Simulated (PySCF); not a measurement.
# HI: changing the method, part 2 of 3

PySCF 2.14.0; each run moves one setting of the base script, with the edits that it forces. The steps go on from the part before.

### Step 5. Geometry optimisation

Run 3 changes step after the SCF: analyze → optimize.

The input, input.py:

```python
from pyscf import gto, scf
from pyscf.geomopt.geometric_solver import optimize

mol = gto.M(
    atom='H 0 0 0; I 0 0 1.712',
    basis='jorge-dzp-dkh',
    charge=0,
    spin=0,
    verbose=4,
)
mf = scf.UHF(mol)
mf = mf.sfx2c1e()
mf.kernel()
mol_eq = optimize(mf, maxsteps=30)
print('optimised geometry (angstrom)')
print(mol_eq.tostring('raw'))
print('orbital energies (hartree):', [e[max(0, n-3):n+3].round(4) for e, n in zip(mf.mo_energy, mol.nelec)])
```

Started as:

```
$ python input.py
```

The log of the run:

```text
[... 40 set-up lines left out, the same as in an earlier log ...]
init E= -7106.15164673737
[... the frontier-level lines of each cycle are left out ...]
cycle= 1 E= -7107.62733437845  delta_E= -1.48  |g|= 0.37  |ddm|=  1.6
cycle= 2 E= -7107.685479276  delta_E= -0.0581  |g|= 0.138  |ddm|= 0.903
cycle= 3 E= -7107.68919404078  delta_E= -0.00371  |g|= 0.0228  |ddm|= 0.163
cycle= 4 E= -7107.68934971501  delta_E= -0.000156  |g|= 0.00593  |ddm|= 0.0285
cycle= 5 E= -7107.68937646753  delta_E= -2.68e-05  |g|= 0.00118  |ddm|= 0.0158
cycle= 6 E= -7107.68937787493  delta_E= -1.41e-06  |g|= 0.000269  |ddm|= 0.00363
cycle= 7 E= -7107.68937805322  delta_E= -1.78e-07  |g|= 0.00018  |ddm|= 0.000939
cycle= 8 E= -7107.68937820059  delta_E= -1.47e-07  |g|= 0.000115  |ddm|= 0.000978
cycle= 9 E= -7107.68937830552  delta_E= -1.05e-07  |g|= 1.79e-05  |ddm|= 0.00157
cycle= 10 E= -7107.68937830748  delta_E= -1.96e-09  |g|= 2.93e-06  |ddm|= 0.000229
cycle= 11 E= -7107.6893783075  delta_E= -1.64e-11  |g|= 5.99e-07  |ddm|= 2.03e-05
Extra cycle  E= -7107.6893783075  delta_E= -1.82e-12  |g|= 2.71e-07  |ddm|= 1.56e-06
converged SCF energy = -7107.6893783075  <S^2> = 3.1334935e-12  2S+1 = 1
Create scanner for <class 'pyscf.grad.uhf.Gradients'>
Create scanner for <class 'pyscf.x2c.sfx2c1e.sfX2C1eUHF'>
input.py

Current date and time:

#|     Arguments passed to driver run_optimizer():      |#
logIni                    <dir>
maxiter                   30
----------------------------------------------------------
Custom engine selected.
Bonds will be generated from interatomic distances less than 1.20 times sum of covalent radii
6 internal coordinates being used (instead of 6 Cartesians)
Internal coordinate system (atoms numbered from 1):
Distance 1-2
Translation-X 1-2
Translation-Y 1-2
Translation-Z 1-2
Rotation-A 1-2
Rotation-B 1-2
Rotation-C 1-2
> ===== Optimization Info: ====
> Job type: Energy minimization
> Maximum number of optimization cycles: 30
> Initial / maximum trust radius (Angstrom): 0.100 / 0.300
> Convergence Criteria:
> Will converge when all 5 criteria are reached:
>  |Delta-E| < 1.00e-06
>  RMS-Grad  < 3.00e-04
>  Max-Grad  < 4.50e-04
>  RMS-Disp  < 1.20e-03
>  Max-Disp  < 1.80e-03
> === End Optimization Info ===

Geometry optimization cycle 1
Cartesian coordinates (Angstrom)
 Atom        New coordinates             dX        dY        dZ
   H   0.000000   0.000000   0.000000    0.000000  0.000000  0.000000
   I   0.000000   0.000000   1.712000    0.000000  0.000000  0.000000

WARN: Mole.unit (angstrom) is changed to Bohr

New geometry
   1 H      0.000000000000   0.000000000000   0.000000000000 AA    0.000000000000   0.000000000000   0.000000000000 Bohr
   2 I      0.000000000000   0.000000000000   1.712000000000 AA    0.000000000000   0.000000000000   3.235211125255 Bohr

******** <class 'pyscf.scf.hf.sfX2C1eUHF_Scanner'> ********
method = sfX2C1eUHF_Scanner
initial guess = minao
damping factor = 0
level_shift factor = 0
DIIS = <class 'pyscf.scf.diis.CDIIS'>
diis_start_cycle = 1
diis_space = 8
diis_damp = 0
SCF conv_tol = 1e-09
SCF conv_tol_grad = None
SCF max_cycles = 50
direct_scf = True
direct_scf_tol = 1e-13
number electrons alpha = 27  beta = 27

******** <class 'pyscf.x2c.sfx2c1e.SpinFreeX2CHelper'> ********
approx = 1e
xuncontract = 1
Set gradient conv threshold to 3.16228e-05
init E= -7107.6893783075
cycle= 1 E= -7107.6893783075  delta_E= -9.09e-13  |g|= 1.49e-07  |ddm|= 7.45e-07
Extra cycle  E= -7107.6893783075  delta_E= 9.09e-13  |g|= 1e-07  |ddm|= 4.29e-07
converged SCF energy = -7107.6893783075  <S^2> = 1.2896351e-12  2S+1 = 1

******** <class 'pyscf.grad.rhf.Gradients_Scanner'> for <class 'pyscf.scf.hf.sfX2C1eUHF_Scanner'> ********
unit = Eh/Bohr
--------------- sfX2C1eUHF_Scanner gradients ---------------
         x                y                z
0 H     0.0000000000     0.0000000000    -0.0448765850
1 I    -0.0000000000    -0.0000000000     0.0448765850
----------------------------------------------
cycle 1: E = -7107.68937831  dE = -7107.69  norm(grad) = 0.0634651
Step    0 : Gradient = 4.488e-02/4.488e-02 (rms/max) Energy = -7107.6893783075
Hessian Eigenvalues: 5.00000e-02 5.00000e-02 5.00000e-02 ... 5.00000e-02 5.00000e-02 1.01534e-01

Geometry optimization cycle 2
Cartesian coordinates (Angstrom)
 Atom        New coordinates             dX        dY        dZ
   H  -0.000000  -0.000000   0.100000   -0.000000 -0.000000  0.100000
   I   0.000000   0.000000   1.612000    0.000000  0.000000 -0.100000
New geometry
   1 H     -0.000000000298  -0.000000000290   0.100000000004 AA   -0.000000000563  -0.000000000549   0.188972612464 Bohr
   2 I      0.000000000298   0.000000000290   1.611999999998 AA    0.000000000563   0.000000000549   3.046238512795 Bohr

******** <class 'pyscf.scf.hf.sfX2C1eUHF_Scanner'> ********
method = sfX2C1eUHF_Scanner
initial guess = minao
damping factor = 0
level_shift factor = 0
DIIS = <class 'pyscf.scf.diis.CDIIS'>
diis_start_cycle = 1
diis_space = 8
diis_damp = 0
SCF conv_tol = 1e-09
SCF conv_tol_grad = None
SCF max_cycles = 50
direct_scf = True
direct_scf_tol = 1e-13
number electrons alpha = 27  beta = 27

******** <class 'pyscf.x2c.sfx2c1e.SpinFreeX2CHelper'> ********
approx = 1e
xuncontract = 1
Set gradient conv threshold to 3.16228e-05
init E= -7107.7888049023
cycle= 1 E= -7107.69400905407  delta_E= 0.0948  |g|= 0.0613  |ddm|= 0.163
cycle= 2 E= -7107.69500648908  delta_E= -0.000997  |g|= 0.0349  |ddm|= 0.0703
cycle= 3 E= -7107.69520415396  delta_E= -0.000198  |g|= 0.00239  |ddm|= 0.0181
cycle= 4 E= -7107.69520891353  delta_E= -4.76e-06  |g|= 0.00047  |ddm|= 0.00678
cycle= 5 E= -7107.69520906649  delta_E= -1.53e-07  |g|= 7.36e-05  |ddm|= 0.00137
cycle= 6 E= -7107.69520907112  delta_E= -4.63e-09  |g|= 1.46e-05  |ddm|= 0.00033
cycle= 7 E= -7107.69520907131  delta_E= -1.97e-10  |g|= 1.64e-06  |ddm|= 6.74e-05
Extra cycle  E= -7107.69520907132  delta_E= -7.28e-12  |g|= 5.22e-07  |ddm|= 5.35e-06
converged SCF energy = -7107.69520907132  <S^2> = -3.5527137e-15  2S+1 = 1

******** <class 'pyscf.grad.rhf.Gradients_Scanner'> for <class 'pyscf.scf.hf.sfX2C1eUHF_Scanner'> ********
unit = Eh/Bohr
--------------- sfX2C1eUHF_Scanner gradients ---------------
         x                y                z
0 H    -0.0000000000     0.0000000001     0.0248202998
1 I     0.0000000000    -0.0000000001    -0.0248202998
----------------------------------------------
cycle 2: E = -7107.69520907  dE = -0.00583076  norm(grad) = 0.0351012
Step    1 : Displace = 1.000e-01/1.000e-01 (rms/max) Trust = 1.000e-01 (=) Grad = 2.482e-02/2.482e-02 (rms/max) E (change) = -7107.6952090713 (-5.831e-03) Quality = 0.601
Hessian Eigenvalues: 5.00000e-02 5.00000e-02 5.00000e-02 ... 5.00000e-02 5.00000e-02 1.84410e-01

Geometry optimization cycle 3
Cartesian coordinates (Angstrom)
 Atom        New coordinates             dX        dY        dZ
   H  -0.000000  -0.000000   0.064388    0.000000 -0.000000 -0.035612
   I   0.000000   0.000000   1.647612   -0.000000  0.000000  0.035612
New geometry
   1 H     -0.000000000026  -0.000000000845   0.064388222149 AA   -0.000000000048  -0.000000001596   0.121676105509 Bohr
   2 I      0.000000000026   0.000000000845   1.647611777855 AA    0.000000000048   0.000000001596   3.113535019753 Bohr

******** <class 'pyscf.scf.hf.sfX2C1eUHF_Scanner'> ********
method = sfX2C1eUHF_Scanner
initial guess = minao
damping factor = 0
level_shift factor = 0
DIIS = <class 'pyscf.scf.diis.CDIIS'>
diis_start_cycle = 1
diis_space = 8
diis_damp = 0
SCF conv_tol = 1e-09
SCF conv_tol_grad = None
SCF max_cycles = 50
direct_scf = True
direct_scf_tol = 1e-13
number electrons alpha = 27  beta = 27

******** <class 'pyscf.x2c.sfx2c1e.SpinFreeX2CHelper'> ********
approx = 1e
xuncontract = 1
Set gradient conv threshold to 3.16228e-05
init E= -7107.66323146663
cycle= 1 E= -7107.69607126901  delta_E= -0.0328  |g|= 0.024  |ddm|= 0.0644
cycle= 2 E= -7107.69621286413  delta_E= -0.000142  |g|= 0.0133  |ddm|= 0.0264
cycle= 3 E= -7107.69624134391  delta_E= -2.85e-05  |g|= 0.000907  |ddm|= 0.00693
cycle= 4 E= -7107.69624197193  delta_E= -6.28e-07  |g|= 0.000176  |ddm|= 0.00234
cycle= 5 E= -7107.69624198879  delta_E= -1.69e-08  |g|= 2.88e-05  |ddm|= 0.000421
cycle= 6 E= -7107.69624198943  delta_E= -6.39e-10  |g|= 4.97e-06  |ddm|= 0.000121
Extra cycle  E= -7107.69624198945  delta_E= -2e-11  |g|= 1.51e-06  |ddm|= 1.95e-05
converged SCF energy = -7107.69624198945  <S^2> = 1.0658141e-14  2S+1 = 1

******** <class 'pyscf.grad.rhf.Gradients_Scanner'> for <class 'pyscf.scf.hf.sfX2C1eUHF_Scanner'> ********
unit = Eh/Bohr
--------------- sfX2C1eUHF_Scanner gradients ---------------
         x                y                z
0 H    -0.0000000000    -0.0000000000    -0.0077125300
1 I     0.0000000000     0.0000000000     0.0077125300
----------------------------------------------
cycle 3: E = -7107.69624199  dE = -0.00103292  norm(grad) = 0.0109072
Step    2 : Displace = 3.561e-02/3.561e-02 (rms/max) Trust = 1.000e-01 (=) Grad = 7.713e-03/7.713e-03 (rms/max) E (change) = -7107.6962419895 (-1.033e-03) Quality = 0.618
Hessian Eigenvalues: 5.00000e-02 5.00000e-02 5.00000e-02 ... 5.00000e-02 5.00000e-02 2.41713e-01

Geometry optimization cycle 4
Cartesian coordinates (Angstrom)
 Atom        New coordinates             dX        dY        dZ
   H   0.000000  -0.000000   0.072831    0.000000 -0.000000  0.008442
   I  -0.000000   0.000000   1.639169   -0.000000  0.000000 -0.008442
New geometry
   1 H      0.000000000124  -0.000000000990   0.072830675759 AA    0.000000000234  -0.000000001871   0.137630030651 Bohr
   2 I     -0.000000000124   0.000000000990   1.639169324245 AA   -0.000000000234   0.000000001871   3.097581094611 Bohr

******** <class 'pyscf.scf.hf.sfX2C1eUHF_Scanner'> ********
method = sfX2C1eUHF_Scanner
initial guess = minao
damping factor = 0
level_shift factor = 0
DIIS = <class 'pyscf.scf.diis.CDIIS'>
diis_start_cycle = 1
diis_space = 8
diis_damp = 0
SCF conv_tol = 1e-09
SCF conv_tol_grad = None
SCF max_cycles = 50
direct_scf = True
direct_scf_tol = 1e-13
number electrons alpha = 27  beta = 27

******** <class 'pyscf.x2c.sfx2c1e.SpinFreeX2CHelper'> ********
approx = 1e
xuncontract = 1
Set gradient conv threshold to 3.16228e-05
init E= -7107.70420837491
cycle= 1 E= -7107.696372073  delta_E= 0.00784  |g|= 0.0055  |ddm|= 0.0146
cycle= 2 E= -7107.69637972349  delta_E= -7.65e-06  |g|= 0.00308  |ddm|= 0.00616
cycle= 3 E= -7107.69638125865  delta_E= -1.54e-06  |g|= 0.000209  |ddm|= 0.0016
cycle= 4 E= -7107.69638129323  delta_E= -3.46e-08  |g|= 4.07e-05  |ddm|= 0.000561
cycle= 5 E= -7107.69638129422  delta_E= -9.9e-10  |g|= 6.52e-06  |ddm|= 0.000106
Extra cycle  E= -7107.69638129425  delta_E= -2.91e-11  |g|= 2.19e-06  |ddm|= 2.57e-05
converged SCF energy = -7107.69638129425  <S^2> = 0  2S+1 = 1

******** <class 'pyscf.grad.rhf.Gradients_Scanner'> for <class 'pyscf.scf.hf.sfX2C1eUHF_Scanner'> ********
unit = Eh/Bohr
--------------- sfX2C1eUHF_Scanner gradients ---------------
         x                y                z
0 H    -0.0000000000    -0.0000000000    -0.0009303110
1 I     0.0000000000     0.0000000000     0.0009303110
----------------------------------------------
cycle 4: E = -7107.69638129  dE = -0.000139305  norm(grad) = 0.00131566
Step    3 : Displace = 8.442e-03/8.442e-03 (rms/max) Trust = 1.000e-01 (=) Grad = 9.303e-04/9.303e-04 (rms/max) E (change) = -7107.6963812942 (-1.393e-04) Quality = 1.132
Hessian Eigenvalues: 5.00000e-02 5.00000e-02 5.00000e-02 ... 5.00000e-02 5.00000e-02 2.12556e-01

Geometry optimization cycle 5
Cartesian coordinates (Angstrom)
 Atom        New coordinates             dX        dY        dZ
   H   0.000000  -0.000000   0.073989    0.000000  0.000000  0.001158
   I  -0.000000   0.000000   1.638011   -0.000000 -0.000000 -0.001158
New geometry
   1 H      0.000000000140  -0.000000000919   0.073988719716 AA    0.000000000265  -0.000000001737   0.139818416570 Bohr
   2 I     -0.000000000140   0.000000000919   1.638011280288 AA   -0.000000000265   0.000000001737   3.095392708693 Bohr

******** <class 'pyscf.scf.hf.sfX2C1eUHF_Scanner'> ********
method = sfX2C1eUHF_Scanner
initial guess = minao
damping factor = 0
level_shift factor = 0
DIIS = <class 'pyscf.scf.diis.CDIIS'>
diis_start_cycle = 1
diis_space = 8
diis_damp = 0
SCF conv_tol = 1e-09
SCF conv_tol_grad = None
SCF max_cycles = 50
direct_scf = True
direct_scf_tol = 1e-13
number electrons alpha = 27  beta = 27

******** <class 'pyscf.x2c.sfx2c1e.SpinFreeX2CHelper'> ********
approx = 1e
xuncontract = 1
Set gradient conv threshold to 3.16228e-05
init E= -7107.69746425867
cycle= 1 E= -7107.69638306822  delta_E= 0.00108  |g|= 0.000761  |ddm|= 0.00204
cycle= 2 E= -7107.69638321405  delta_E= -1.46e-07  |g|= 0.000426  |ddm|= 0.000849
cycle= 3 E= -7107.69638324329  delta_E= -2.92e-08  |g|= 2.89e-05  |ddm|= 0.000221
cycle= 4 E= -7107.69638324395  delta_E= -6.59e-10  |g|= 5.64e-06  |ddm|= 7.74e-05
Extra cycle  E= -7107.69638324397  delta_E= -1.55e-11  |g|= 1.65e-06  |ddm|= 1.29e-05
converged SCF energy = -7107.69638324397  <S^2> = 7.1054274e-15  2S+1 = 1

******** <class 'pyscf.grad.rhf.Gradients_Scanner'> for <class 'pyscf.scf.hf.sfX2C1eUHF_Scanner'> ********
unit = Eh/Bohr
--------------- sfX2C1eUHF_Scanner gradients ---------------
         x                y                z
0 H    -0.0000000000     0.0000000000     0.0000420007
1 I     0.0000000000    -0.0000000000    -0.0000420007
----------------------------------------------
cycle 5: E = -7107.69638324  dE = -1.94972e-06  norm(grad) = 5.9398e-05
Step    4 : Displace = 1.158e-03/1.158e-03 (rms/max) Trust = 1.414e-01 (+) Grad = 4.200e-05/4.200e-05 (rms/max) E (change) = -7107.6963832440 (-1.950e-06) Quality = 0.958
Hessian Eigenvalues: 5.00000e-02 5.00000e-02 5.00000e-02 ... 5.00000e-02 5.00000e-02 2.22153e-01

Geometry optimization cycle 6
Cartesian coordinates (Angstrom)
 Atom        New coordinates             dX        dY        dZ
   H   0.000000  -0.000000   0.073939    0.000000 -0.000000 -0.000050
   I  -0.000000   0.000000   1.638061   -0.000000  0.000000  0.000050
New geometry
   1 H      0.000000000410  -0.000000001141   0.073938695961 AA    0.000000000774  -0.000000002157   0.139723885375 Bohr
   2 I     -0.000000000410   0.000000001141   1.638061304041 AA   -0.000000000774   0.000000002157   3.095487239886 Bohr

******** <class 'pyscf.scf.hf.sfX2C1eUHF_Scanner'> ********
method = sfX2C1eUHF_Scanner
initial guess = minao
damping factor = 0
level_shift factor = 0
DIIS = <class 'pyscf.scf.diis.CDIIS'>
diis_start_cycle = 1
diis_space = 8
diis_damp = 0
SCF conv_tol = 1e-09
SCF conv_tol_grad = None
SCF max_cycles = 50
direct_scf = True
direct_scf_tol = 1e-13
number electrons alpha = 27  beta = 27

******** <class 'pyscf.x2c.sfx2c1e.SpinFreeX2CHelper'> ********
approx = 1e
xuncontract = 1
Set gradient conv threshold to 3.16228e-05
init E= -7107.69633652768
cycle= 1 E= -7107.6963832476  delta_E= -4.67e-05  |g|= 3.23e-05  |ddm|= 8.5e-05
cycle= 2 E= -7107.69638324786  delta_E= -2.6e-10  |g|= 1.81e-05  |ddm|= 3.64e-05
Extra cycle  E= -7107.69638324789  delta_E= -3.37e-11  |g|= 9.73e-06  |ddm|= 1.44e-05
converged SCF energy = -7107.69638324789  <S^2> = 0  2S+1 = 1

******** <class 'pyscf.grad.rhf.Gradients_Scanner'> for <class 'pyscf.scf.hf.sfX2C1eUHF_Scanner'> ********
unit = Eh/Bohr
--------------- sfX2C1eUHF_Scanner gradients ---------------
         x                y                z
0 H     0.0000000000    -0.0000000000     0.0000000690
1 I    -0.0000000000     0.0000000000    -0.0000000690
----------------------------------------------
cycle 6: E = -7107.69638325  dE = -3.92265e-09  norm(grad) = 9.75775e-08
Step    5 : Displace = 5.002e-05/5.002e-05 (rms/max) Trust = 2.000e-01 (+) Grad = 6.900e-08/6.900e-08 (rms/max) E (change) = -7107.6963832479 (-3.923e-09) Quality = 0.988
Hessian Eigenvalues: 5.00000e-02 5.00000e-02 5.00000e-02 ... 5.00000e-02 5.00000e-02 2.22153e-01
Converged! =D

    #| If this code has benefited your research, please support us by citing: |#
    #| Wang, L.-P.; Song, C.C. (2016) "Geometry optimization made simple with |#
    #| translation and rotation coordinates", J. Chem, Phys. 144, 214108.     |#
    #|                                     |#
optimised geometry (angstrom)
H           0.00000000       -0.00000000        0.07393870
I          -0.00000000        0.00000000        1.63806130
orbital energies (hartree): [array([-0.5156, -0.3807, -0.3807,  0.0698,  0.2955,  0.3148]), array([-0.5156, -0.3807, -0.3807,  0.0698,  0.2955,  0.3148])]
```

It took 15 s on 1 thread, shared host.

Result: at the starting geometry E(SCF) = -7107.689378 Eh (no change), 11 cycles, optimised bond 1.564 Å in 6 steps; the optimisation lowers the energy by 0.191 eV.

The steps of the relaxation:

| step | energy from step 1 (hartree) |
| --- | --- |
| 1 | 0.000000 |
| 2 | -0.005831 |
| 3 | -0.006864 |
| 4 | -0.007003 |
| 5 | -0.007005 |
| 6 | -0.007005 |

The bond:

| bond | before (Å) | after (Å) | change (Å) |
| --- | --- | --- | --- |
| H1–I2 | 1.712 | 1.564 | -0.148 |

(Part 2 of 3 ends here.)
